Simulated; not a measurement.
**LuSe: a line through a two-coordinate scan**

Computed with an electronic-structure code (DFT PBEsol, scalar-relativistic, plane waves, PAW, unless a step's input says otherwise).

### 1 The starting structure

The structure is cubic, space group Fm-3m (No. 225). Conventional cell: a = 5.552 Å, b = 5.552 Å, c = 5.552 Å, α = 90.00°, β = 90.00°, γ = 90.00°. Lu (site symmetry m-3m) is surrounded by 6 Se at 2.78 Å. Around Se (site symmetry m-3m) lie 6 Lu at 2.78 Å.

Coordinates:

```
Lu Se
1.0
     0.00000    2.77578    2.77578
     2.77578    0.00000    2.77578
     2.77578    2.77578    0.00000
Lu Se
1 1
Direct
  0.50000 0.50000 0.50000
  0.00000 0.00000 0.00000
```

It is the result of an earlier relaxation at this level (volume 21.39 Å³/atom; gap on the mesh: none (metal)).

### 2 What is varied

The energy is mapped over two homogeneous strains (x along [1 0 0], y along [0 1 0], z along [0 0 1] of the conventional cell).

- engineering shear strain xy: 9 values from −14.0 to 14.0 %
- equal normal strain along x and y: 9 values from −4 to 4 %

Nothing else is relaxed (symmetry fixes all fractional coordinates). Energies count from the relaxed crystal. Points are written as (first, second).

### 3 The run at (−3.5 %, −4 %)

Contents of input.yaml:

```yaml
crystal:
  lattice:
    - [-0.0485760895, 2.6647454785, 2.7757765401]
    - [2.6647454785, -0.0485760895, 2.7757765401]
    - [2.616169389, 2.616169389, 0.0]
  atoms:
    - { symbol: Lu, position: [0.5, 0.5, 0.5] }
    - { symbol: Se, position: [0.0, 0.0, 0.0] }
basis:
  ecutwfc: 420
kpoints:
  mp_grid: { grid: [14, 14, 14] }
hamiltonian:
  xc: pbesol
scf:
  occupations: { method: gaussian, width: 0.15 }
output:
  forces: true
  stress: true
  eigenvalues: true
```

On the command line:

```bash
$ dft run input.yaml --threads 2 --pin off --max-ram 5120MiB --backend cpu --events-out ev --progress --plain --runs-dir out
```

Q: Estimate wall time and peak memory on 2 threads of Intel Xeon 6975P-C (Granite Rapids), shared host.

About 7 s, with a peak of 0.63 GiB.
